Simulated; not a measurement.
**Shell filling in a hard-walled sphere of radius 2.65 bohr*, with a point charge of +2 at the centre, N = 1 to 12**

Aim: add electrons one at a time to a hard-walled sphere of radius 2.65 bohr*, with a point charge of +2 at the centre, try the lowest free levels for each, keep the configuration of least energy, and see where shells close.

The numbers are computed with a radial solver (version 2): non-relativistic spin-polarised Kohn-Sham, r2SCAN, spherically averaged shells.

### 1 The model

```
well                     : a hard-walled sphere of radius 2.65 bohr*, with a point charge of +2 at the centre
functional               : r2SCAN
levels                   : named by radial order: 1s, 1p, 1d, 2s, 1f and so on
units                    : effective atomic units, hartree* and bohr*
configuration carried in : none
```

### 2 1 electrons

Next run: add 1s up. Settings:

```ini
kind = hard wall
xc = R2SCAN
radius = 2.65  # bohr
z = 2  # e
electrons = 1
background = 0  # e
configuration = 1s(up 1, down 0)
```

The run is started by

```console
$ python run_model.py task.json out
```

task.json names the series; the program runs every candidate in turn, and a move starts from the lowest state found so far. In the records, mag is the spin moment and err the last SCF error; their hartree and bohr are effective units.

Main fields of the result record, rounded:

```text
{
  "status": "converged",
  "energy_total [hartree]": -1.99039598,
  "energy_kinetic [hartree]": 2.069671,
  "energy_external [hartree]": -4.060638,
  "energy_hartree [hartree]": 0.637222,
  "energy_xc [hartree]": -0.6366504,
  "energy_background [hartree]": 0.0,
  "orbitals [level, occupation, hartree, mean radius in bohr]": [
    ["1s up", 1, -1.56848, 0.730148]
  ],
  "r2_mean [bohr^2]": 0.6958698,
  "mag [bohr magneton]": 1,
  "err": 8.2e-07
}
```

Lowest: 1s(up 1, down 0).

### 3 Electron number 2

Next run: add 1s down. Settings:

```ini
kind = hard wall
xc = R2SCAN
radius = 2.65  # bohr
z = 2  # e
electrons = 2
background = 0  # e
configuration = 1s2
```

Main fields of the result record, rounded:

```text
{
  "status": "converged",
  "energy_total [hartree]": -2.83324223,
  "energy_kinetic [hartree]": 3.215368,
  "energy_external [hartree]": -7.114568,
  "energy_hartree [hartree]": 2.210814,
  "energy_xc [hartree]": -1.144857,
  "energy_background [hartree]": 0.0,
  "orbitals [level, occupation, hartree, mean radius in bohr]": [
    ["1s up", 1, -0.500525, 0.839318],
    ["1s down", 1, -0.500525, 0.839318]
  ],
  "r2_mean [bohr^2]": 0.911622,
  "mag [bohr magneton]": 0,
  "err": 7.3e-07
}
```

Next run: add 1p up. Changed: configuration = 1s(up 1, down 0) 1p(up 1, down 0).

Result:

```text
{
  "status": "converged",
  "energy_total [hartree]": -1.38818941,
  "energy_kinetic [hartree]": 3.379458,
  "energy_external [hartree]": -5.417223,
  "energy_hartree [hartree]": 1.642292,
  "energy_xc [hartree]": -0.9927171,
  "energy_background [hartree]": 0.0,
  "orbitals [level, occupation, hartree, mean radius in bohr]": [
    ["1s up", 1, -0.938273, 0.778325],
    ["1p up", 1, 0.825943, 1.44589]
  ],
  "r2_mean [bohr^2]": 1.539024,
  "mag [bohr magneton]": 2,
  "err": 1.9e-07
}
```

| candidate | configuration | above the lowest (hartree*) |
| --- | --- | --- |
| add 1s down | 1s2 | lowest |
| add 1p up | 1s(up 1, down 0) 1p(up 1, down 0) | 1.45 |

The series goes on from 1s2.

### 4 N = 3

Next run: add 1p up. Settings:

```ini
kind = hard wall
xc = R2SCAN
radius = 2.65  # bohr
z = 2  # e
electrons = 3
background = 0  # e
configuration = 1s2 1p(up 1, down 0)
```

Main fields of the result record, rounded:

```text
{
  "status": "converged",
  "energy_total [hartree]": -1.57545961,
  "energy_kinetic [hartree]": 4.457726,
  "energy_external [hartree]": -8.318523,
  "energy_hartree [hartree]": 3.789212,
  "energy_xc [hartree]": -1.503874,
  "energy_background [hartree]": 0.0,
  "orbitals [level, occupation, hartree, mean radius in bohr]": [
    ["1s up", 1, 0.0722925, 0.898643],
    ["1p up", 1, 1.47472, 1.50628],
    ["1s down", 1, 0.140122, 0.859523]
  ],
  "r2_mean [bohr^2]": 1.484891,
  "mag [bohr magneton]": 1,
  "err": 2.1e-07
}
```

Next run: add 2s up. Changed: configuration = 1s2 2s(up 1, down 0).

Result:

```text
{
  "status": "converged",
  "energy_total [hartree]": -1.1096743,
  "energy_kinetic [hartree]": 5.770092,
  "energy_external [hartree]": -9.224344,
  "energy_hartree [hartree]": 3.967163,
  "energy_xc [hartree]": -1.622586,
  "energy_background [hartree]": 0.0,
  "orbitals [level, occupation, hartree, mean radius in bohr]": [
    ["1s up", 1, 0.153181, 0.887018],
    ["2s up", 1, 1.93245, 1.41956],
    ["1s down", 1, 0.22497, 0.915704]
  ],
  "r2_mean [bohr^2]": 1.527089,
  "mag [bohr magneton]": 1,
  "err": 6.5e-07
}
```

| candidate | configuration | above the lowest (hartree*) |
| --- | --- | --- |
| add 1p up | 1s2 1p(up 1, down 0) | lowest |
| add 2s up | 1s2 2s(up 1, down 0) | 0.466 |

Lowest: 1s2 1p(up 1, down 0).

### 5 4 electrons

Next run: add 1p up. Settings:

```ini
kind = hard wall
xc = R2SCAN
radius = 2.65  # bohr
z = 2  # e
electrons = 4
background = 0  # e
configuration = 1s2 1p(up 2, down 0)
```

Main fields of the result record, rounded:

```text
{
  "status": "converged",
  "energy_total [hartree]": 0.139064836,
  "energy_kinetic [hartree]": 5.743895,
  "energy_external [hartree]": -9.527159,
  "energy_hartree [hartree]": 5.90963,
  "energy_xc [hartree]": -1.987301,
  "energy_background [hartree]": 0.0,
  "orbitals [level, occupation, hartree, mean radius in bohr]": [
    ["1s up", 1, 0.660803, 0.939497],
    ["1p up", 2, 1.95716, 1.53228],
    ["1s down", 1, 0.767453, 0.880892]
  ],
  "r2_mean [bohr^2]": 1.800651,
  "mag [bohr magneton]": 2,
  "err": 3.5e-07
}
```

Next run: add 1p down. Changed: configuration = 1s2 1p(up 1, down 1).

Result:

```text
{
  "status": "converged",
  "energy_total [hartree]": 0.24318447,
  "energy_kinetic [hartree]": 5.708508,
  "energy_external [hartree]": -9.48562,
  "energy_hartree [hartree]": 5.895046,
  "energy_xc [hartree]": -1.87475,
  "energy_background [hartree]": 0.0,
  "orbitals [level, occupation, hartree, mean radius in bohr]": [
    ["1s up", 1, 0.698626, 0.917917],
    ["1p up", 1, 2.03564, 1.52974],
    ["1s down", 1, 0.698626, 0.917917],
    ["1p down", 1, 2.03564, 1.52974]
  ],
  "r2_mean [bohr^2]": 1.806614,
  "mag [bohr magneton]": 0,
  "err": 6.9e-07
}
```

Next run: add 2s up. Changed: configuration = 1s2 1p(up 1, down 0) 2s(up 1, down 0).

Result:

```text
{
  "status": "converged",
  "energy_total [hartree]": 0.635729487,
  "energy_kinetic [hartree]": 7.106001,
  "energy_external [hartree]": -10.49798,
  "energy_hartree [hartree]": 6.101718,
  "energy_xc [hartree]": -2.074005,
  "energy_background [hartree]": 0.0,
  "orbitals [level, occupation, hartree, mean radius in bohr]": [
    ["1s up", 1, 0.724041, 0.937612],
    ["1p up", 1, 1.98198, 1.55338],
    ["2s up", 1, 2.44956, 1.38325],
    ["1s down", 1, 0.85916, 0.947352]
  ],
  "r2_mean [bohr^2]": 1.821248,
  "mag [bohr magneton]": 2,
  "err": 9.8e-07
}
```

Next run: move 1p up to 1p down: the same state as a run above.

| candidate | configuration | above the lowest (hartree*) |
| --- | --- | --- |
| add 1p up | 1s2 1p(up 2, down 0) | lowest |
| add 1p down | 1s2 1p(up 1, down 1) | 0.104 |
| add 2s up | 1s2 1p(up 1, down 0) 2s(up 1, down 0) | 0.497 |
| move 1p up to 1p down | 1s2 1p(up 1, down 1) | 0.104 |

Lowest: 1s2 1p(up 2, down 0).

From the same record, its empty bound levels (hartree) and its density (bohr, e/bohr³):

```text
empty: [["1d up", 2.9875], ["2s up", 2.4884], ["1f up", 4.1863], ["1p down", 2.1701], ["1d down", 3.2165], ["2s down", 2.6383], ["1f down", 4.4252]]
r: [0.05368, 0.1867, 0.3197, 0.4527, 0.5857, 0.7187, 0.8517, 0.9847, 1.118, 1.251, 1.384, 1.517, 1.65, 1.783, 1.916, 2.049, 2.182, 2.315, 2.448, 2.581]
n: [2.772, 1.656, 1.017, 0.6492, 0.4341, 0.3061, 0.228, 0.1787, 0.1453, 0.1206, 0.1003, 0.08223, 0.0656, 0.05017, 0.03616, 0.02403, 0.01421, 0.006966, 0.002378, 0.0002587]
```

### 6 N = 5

Next run: add 1p up. Settings:

```ini
kind = hard wall
xc = R2SCAN
radius = 2.65  # bohr
z = 2  # e
electrons = 5
background = 0  # e
configuration = 1s2 1p(up 3, down 0)
```

Main fields of the result record, rounded:

```text
{
  "status": "converged",
  "energy_total [hartree]": 2.34401538,
  "energy_kinetic [hartree]": 7.05006,
  "energy_external [hartree]": -10.70921,
  "energy_hartree [hartree]": 8.548218,
  "energy_xc [hartree]": -2.54505,
  "energy_background [hartree]": 0.0,
  "orbitals [level, occupation, hartree, mean radius in bohr]": [
    ["1s up", 1, 1.24622, 0.976798],
    ["1p up", 3, 2.45456, 1.55433],
    ["1s down", 1, 1.37898, 0.902268]
  ],
  "r2_mean [bohr^2]": 2.013156,
  "mag [bohr magneton]": 3,
  "err": 4.1e-07
}
```

Next run: add 1p down. Changed: configuration = 1s2 1p(up 2, down 1).

Result:

```text
{
  "status": "converged",
  "energy_total [hartree]": 2.51575423,
  "energy_kinetic [hartree]": 7.010283,
  "energy_external [hartree]": -10.66106,
  "energy_hartree [hartree]": 8.52915,
  "energy_xc [hartree]": -2.36262,
  "energy_background [hartree]": 0.0,
  "orbitals [level, occupation, hartree, mean radius in bohr]": [
    ["1s up", 1, 1.27292, 0.958328],
    ["1p up", 2, 2.51222, 1.55441],
    ["1s down", 1, 1.31146, 0.938772],
    ["1p down", 1, 2.59135, 1.54946]
  ],
  "r2_mean [bohr^2]": 2.019788,
  "mag [bohr magneton]": 1,
  "err": 4.3e-07
}
```

Next run: add 2s up. Changed: configuration = 1s2 1p(up 2, down 0) 2s(up 1, down 0).

Result:

```text
{
  "status": "converged",
  "energy_total [hartree]": 2.86261512,
  "energy_kinetic [hartree]": 8.45062,
  "energy_external [hartree]": -11.73741,
  "energy_hartree [hartree]": 8.758681,
  "energy_xc [hartree]": -2.609279,
  "energy_background [hartree]": 0.0,
  "orbitals [level, occupation, hartree, mean radius in bohr]": [
    ["1s up", 1, 1.29879, 0.979896],
    ["1p up", 2, 2.47444, 1.57005],
    ["2s up", 1, 2.97488, 1.35937],
    ["1s down", 1, 1.47946, 0.976565]
  ],
  "r2_mean [bohr^2]": 2.019358,
  "mag [bohr magneton]": 3,
  "err": 3.9e-07
}
```

Next run: move 1p up to 1p down: the same state as a run above.

| candidate | configuration | above the lowest (hartree*) |
| --- | --- | --- |
| add 1p up | 1s2 1p(up 3, down 0) | lowest |
| add 1p down | 1s2 1p(up 2, down 1) | 0.172 |
| add 2s up | 1s2 1p(up 2, down 0) 2s(up 1, down 0) | 0.519 |
| move 1p up to 1p down | 1s2 1p(up 2, down 1) | 0.172 |

Kept: 1s2 1p(up 3, down 0).

### 7 N = 6

Next run: add 1p down. Settings:

```ini
kind = hard wall
xc = R2SCAN
radius = 2.65  # bohr
z = 2  # e
electrons = 6
background = 0  # e
configuration = 1s2 1p(up 3, down 1)
```

Main fields of the result record, rounded:

```text
{
  "status": "converged",
  "energy_total [hartree]": 5.27256567,
  "energy_kinetic [hartree]": 8.339609,
  "energy_external [hartree]": -11.81639,
  "energy_hartree [hartree]": 11.67203,
  "energy_xc [hartree]": -2.922678,
  "energy_background [hartree]": 0.0,
  "orbitals [level, occupation, hartree, mean radius in bohr]": [
    ["1s up", 1, 1.84432, 0.995317],
    ["1p up", 3, 3.00296, 1.57489],
    ["1s down", 1, 1.91079, 0.959264],
    ["1p down", 1, 3.14146, 1.56732]
  ],
  "r2_mean [bohr^2]": 2.178609,
  "mag [bohr magneton]": 2,
  "err": 2.8e-07
}
```

Next run: add 2s up. Changed: configuration = 1s2 1p(up 3, down 0) 2s(up 1, down 0).

Result:

```text
{
  "status": "converged",
  "energy_total [hartree]": 5.58691918,
  "energy_kinetic [hartree]": 9.812297,
  "energy_external [hartree]": -12.94688,
  "energy_hartree [hartree]": 11.92474,
  "energy_xc [hartree]": -3.203242,
  "energy_background [hartree]": 0.0,
  "orbitals [level, occupation, hartree, mean radius in bohr]": [
    ["1s up", 1, 1.8689, 1.01818],
    ["1p up", 3, 2.97485, 1.58683],
    ["2s up", 1, 3.5004, 1.33983],
    ["1s down", 1, 2.08665, 1.00512]
  ],
  "r2_mean [bohr^2]": 2.168879,
  "mag [bohr magneton]": 4,
  "err": 3.2e-07
}
```

Next run: add 2s down. Changed: configuration = 1s2 1p(up 3, down 0) 2s(up 0, down 1).

Result:

```text
{
  "status": "converged",
  "energy_total [hartree]": 5.70745877,
  "energy_kinetic [hartree]": 9.728624,
  "energy_external [hartree]": -12.80787,
  "energy_hartree [hartree]": 11.86075,
  "energy_xc [hartree]": -3.074051,
  "energy_background [hartree]": 0.0,
  "orbitals [level, occupation, hartree, mean radius in bohr]": [
    ["1s up", 1, 1.92649, 1.06535],
    ["1p up", 3, 2.99728, 1.57776],
    ["1s down", 1, 1.99474, 0.950687],
    ["2s down", 1, 3.57799, 1.40934]
  ],
  "r2_mean [bohr^2]": 2.1804,
  "mag [bohr magneton]": 2,
  "err": 5.6e-07
}
```

Next run: move 1p down to 2s up: the same state as a run above.

Next run: move 1p up to 1p down. Changed: configuration = 1s2 1p(up 2, down 2).

Result:

```text
{
  "status": "converged",
  "energy_total [hartree]": 5.34034338,
  "energy_kinetic [hartree]": 8.332795,
  "energy_external [hartree]": -11.80602,
  "energy_hartree [hartree]": 11.66548,
  "energy_xc [hartree]": -2.851913,
  "energy_background [hartree]": 0.0,
  "orbitals [level, occupation, hartree, mean radius in bohr]": [
    ["1s up", 1, 1.87233, 0.979167],
    ["1p up", 2, 3.06092, 1.57318],
    ["1s down", 1, 1.87233, 0.979167],
    ["1p down", 2, 3.06092, 1.57318]
  ],
  "r2_mean [bohr^2]": 2.180754,
  "mag [bohr magneton]": 0,
  "err": 7.9e-07
}
```

| candidate | configuration | above the lowest (hartree*) |
| --- | --- | --- |
| add 1p down | 1s2 1p(up 3, down 1) | lowest |
| add 2s up | 1s2 1p(up 3, down 0) 2s(up 1, down 0) | 0.314 |
| add 2s down | 1s2 1p(up 3, down 0) 2s(up 0, down 1) | 0.435 |
| move 1p down to 2s up | 1s2 1p(up 3, down 0) 2s(up 1, down 0) | 0.314 |
| move 1p up to 1p down | 1s2 1p(up 2, down 2) | 0.0678 |

Kept: 1s2 1p(up 3, down 1).

### 8 N = 7

Next run: add 1p down. Settings:

```ini
kind = hard wall
xc = R2SCAN
radius = 2.65  # bohr
z = 2  # e
electrons = 7
background = 0  # e
configuration = 1s2 1p(up 3, down 2)
```

Main fields of the result record, rounded:

```text
{
  "status": "converged",
  "energy_total [hartree]": 8.64291402,
  "energy_kinetic [hartree]": 9.688093,
  "energy_external [hartree]": -12.93491,
  "energy_hartree [hartree]": 15.30191,
  "energy_xc [hartree]": -3.412183,
  "energy_background [hartree]": 0.0,
  "orbitals [level, occupation, hartree, mean radius in bohr]": [
    ["1s up", 1, 2.43168, 1.0154],
    ["1p up", 3, 3.54581, 1.59257],
    ["1s down", 1, 2.45983, 1.00037],
    ["1p down", 2, 3.60295, 1.59031]
  ],
  "r2_mean [bohr^2]": 2.308511,
  "mag [bohr magneton]": 1,
  "err": 9.6e-07
}
```

Next run: add 2s up. Changed: configuration = 1s2 1p(up 3, down 1) 2s(up 1, down 0).

Result:

```text
{
  "status": "converged",
  "energy_total [hartree]": 9.04783428,
  "energy_kinetic [hartree]": 11.15862,
  "energy_external [hartree]": -14.05816,
  "energy_hartree [hartree]": 15.54805,
  "energy_xc [hartree]": -3.600666,
  "energy_background [hartree]": 0.0,
  "orbitals [level, occupation, hartree, mean radius in bohr]": [
    ["1s up", 1, 2.45606, 1.03808],
    ["1p up", 3, 3.51765, 1.60538],
    ["2s up", 1, 4.03281, 1.3359],
    ["1s down", 1, 2.60326, 1.06521],
    ["1p down", 1, 3.67764, 1.5902]
  ],
  "r2_mean [bohr^2]": 2.29781,
  "mag [bohr magneton]": 3,
  "err": 1.5e-07
}
```

Next run: add 2s down. Changed: configuration = 1s2 1p(up 3, down 1) 2s(up 0, down 1).

Result:

```text
{
  "status": "converged",
  "energy_total [hartree]": 9.11062053,
  "energy_kinetic [hartree]": 11.12908,
  "energy_external [hartree]": -13.99433,
  "energy_hartree [hartree]": 15.51198,
  "energy_xc [hartree]": -3.536112,
  "energy_background [hartree]": 0.0,
  "orbitals [level, occupation, hartree, mean radius in bohr]": [
    ["1s up", 1, 2.52214, 1.09458],
    ["1p up", 3, 3.54151, 1.59635],
    ["1s down", 1, 2.52999, 1.00054],
    ["1p down", 1, 3.63205, 1.61057],
    ["2s down", 1, 4.0752, 1.37087]
  ],
  "r2_mean [bohr^2]": 2.30401,
  "mag [bohr magneton]": 1,
  "err": 6.8e-07
}
```

| candidate | configuration | above the lowest (hartree*) |
| --- | --- | --- |
| add 1p down | 1s2 1p(up 3, down 2) | lowest |
| add 2s up | 1s2 1p(up 3, down 1) 2s(up 1, down 0) | 0.405 |
| add 2s down | 1s2 1p(up 3, down 1) 2s(up 0, down 1) | 0.468 |

The series goes on from 1s2 1p(up 3, down 2).

### 9 N = 8

Next run: add 1p down. Settings:

```ini
kind = hard wall
xc = R2SCAN
radius = 2.65  # bohr
z = 2  # e
electrons = 8
background = 0  # e
configuration = 1s2 1p6
```

Main fields of the result record, rounded:

```text
{
  "status": "converged",
  "energy_total [hartree]": 12.4845163,
  "energy_kinetic [hartree]": 11.07399,
  "energy_external [hartree]": -14.04206,
  "energy_hartree [hartree]": 19.42573,
  "energy_xc [hartree]": -3.973141,
  "energy_background [hartree]": 0.0,
  "orbitals [level, occupation, hartree, mean radius in bohr]": [
    ["1s up", 1, 3.00875, 1.03629],
    ["1p up", 3, 4.08201, 1.60878],
    ["1s down", 1, 3.00875, 1.03629],
    ["1p down", 3, 4.08201, 1.60878]
  ],
  "r2_mean [bohr^2]": 2.415822,
  "mag [bohr magneton]": 0,
  "err": 5.5e-07
}
```

Next run: add 2s up. Changed: configuration = 1s2 1p(up 3, down 2) 2s(up 1, down 0).

Result:

```text
{
  "status": "converged",
  "energy_total [hartree]": 12.9519351,
  "energy_kinetic [hartree]": 12.5619,
  "energy_external [hartree]": -15.17953,
  "energy_hartree [hartree]": 19.67053,
  "energy_xc [hartree]": -4.100962,
  "energy_background [hartree]": 0.0,
  "orbitals [level, occupation, hartree, mean radius in bohr]": [
    ["1s up", 1, 3.03443, 1.05868],
    ["1p up", 3, 4.05553, 1.62182],
    ["2s up", 1, 4.56505, 1.32909],
    ["1s down", 1, 3.14124, 1.1121],
    ["1p down", 2, 4.13518, 1.61214]
  ],
  "r2_mean [bohr^2]": 2.404386,
  "mag [bohr magneton]": 2,
  "err": 2.3e-07
}
```

Next run: add 2s down. Changed: configuration = 1s2 1p(up 3, down 2) 2s(up 0, down 1).

Result:

```text
{
  "status": "converged",
  "energy_total [hartree]": 12.9781351,
  "energy_kinetic [hartree]": 12.55407,
  "energy_external [hartree]": -15.15652,
  "energy_hartree [hartree]": 19.65567,
  "energy_xc [hartree]": -4.075086,
  "energy_background [hartree]": 0.0,
  "orbitals [level, occupation, hartree, mean radius in bohr]": [
    ["1s up", 1, 3.1065, 1.12381],
    ["1p up", 3, 4.07908, 1.61365],
    ["1s down", 1, 3.06796, 1.04271],
    ["1p down", 2, 4.10546, 1.62383],
    ["2s down", 1, 4.58383, 1.34263]
  ],
  "r2_mean [bohr^2]": 2.406686,
  "mag [bohr magneton]": 0,
  "err": 4.3e-07
}
```

| candidate | configuration | above the lowest (hartree*) |
| --- | --- | --- |
| add 1p down | 1s2 1p6 | lowest |
| add 2s up | 1s2 1p(up 3, down 2) 2s(up 1, down 0) | 0.467 |
| add 2s down | 1s2 1p(up 3, down 2) 2s(up 0, down 1) | 0.494 |

Lowest: 1s2 1p6.

From the same record, its empty bound levels (hartree) and its density (bohr, e/bohr³):

```text
empty: [["1d up", 5.0035], ["2s up", 4.5989], ["1f up", 6.1171], ["1d down", 5.0035], ["2s down", 4.5989], ["1f down", 6.1171]]
r: [0.06217, 0.1947, 0.3273, 0.4599, 0.5925, 0.725, 0.8576, 0.9902, 1.123, 1.255, 1.388, 1.52, 1.653, 1.786, 1.918, 2.051, 2.183, 2.316, 2.448, 2.581]
n: [2.105, 1.276, 0.8133, 0.555, 0.4114, 0.332, 0.2889, 0.2648, 0.2493, 0.2361, 0.2211, 0.202, 0.1774, 0.1477, 0.1152, 0.0818, 0.05128, 0.02626, 0.009307, 0.001029]
```

### 10 Electron number 9

Next run: add 2s up. Settings:

```ini
kind = hard wall
xc = R2SCAN
radius = 2.65  # bohr
z = 2  # e
electrons = 9
background = 0  # e
configuration = 1s2 1p6 2s(up 1, down 0)
```

Main fields of the result record, rounded:

```text
{
  "status": "converged",
  "energy_total [hartree]": 17.3241472,
  "energy_kinetic [hartree]": 14.00797,
  "energy_external [hartree]": -16.29783,
  "energy_hartree [hartree]": 24.28513,
  "energy_xc [hartree]": -4.671121,
  "energy_background [hartree]": 0.0,
  "orbitals [level, occupation, hartree, mean radius in bohr]": [
    ["1s up", 1, 3.60472, 1.08051],
    ["1p up", 3, 4.58748, 1.63717],
    ["2s up", 1, 5.09434, 1.31947],
    ["1s down", 1, 3.68091, 1.15286],
    ["1p down", 3, 4.6109, 1.62977]
  ],
  "r2_mean [bohr^2]": 2.495051,
  "mag [bohr magneton]": 1,
  "err": 3e-07
}
```

Next run: add 1d up. Changed: configuration = 1s2 1p6 1d(up 1, down 0).

Result:

```text
{
  "status": "converged",
  "energy_total [hartree]": 17.7076259,
  "energy_kinetic [hartree]": 13.45128,
  "energy_external [hartree]": -15.05662,
  "energy_hartree [hartree]": 23.84002,
  "energy_xc [hartree]": -4.527053,
  "energy_background [hartree]": 0.0,
  "orbitals [level, occupation, hartree, mean radius in bohr]": [
    ["1s up", 1, 3.52752, 1.06509],
    ["1p up", 3, 4.5467, 1.62605],
    ["1d up", 1, 5.44534, 1.76673],
    ["1s down", 1, 3.53729, 1.04361],
    ["1p down", 3, 4.59613, 1.61844]
  ],
  "r2_mean [bohr^2]": 2.54697,
  "mag [bohr magneton]": 1,
  "err": 8e-07
}
```

| candidate | configuration | above the lowest (hartree*) |
| --- | --- | --- |
| add 2s up | 1s2 1p6 2s(up 1, down 0) | lowest |
| add 1d up | 1s2 1p6 1d(up 1, down 0) | 0.383 |

Lowest: 1s2 1p6 2s(up 1, down 0).

(Continued in part 2 of 2.)
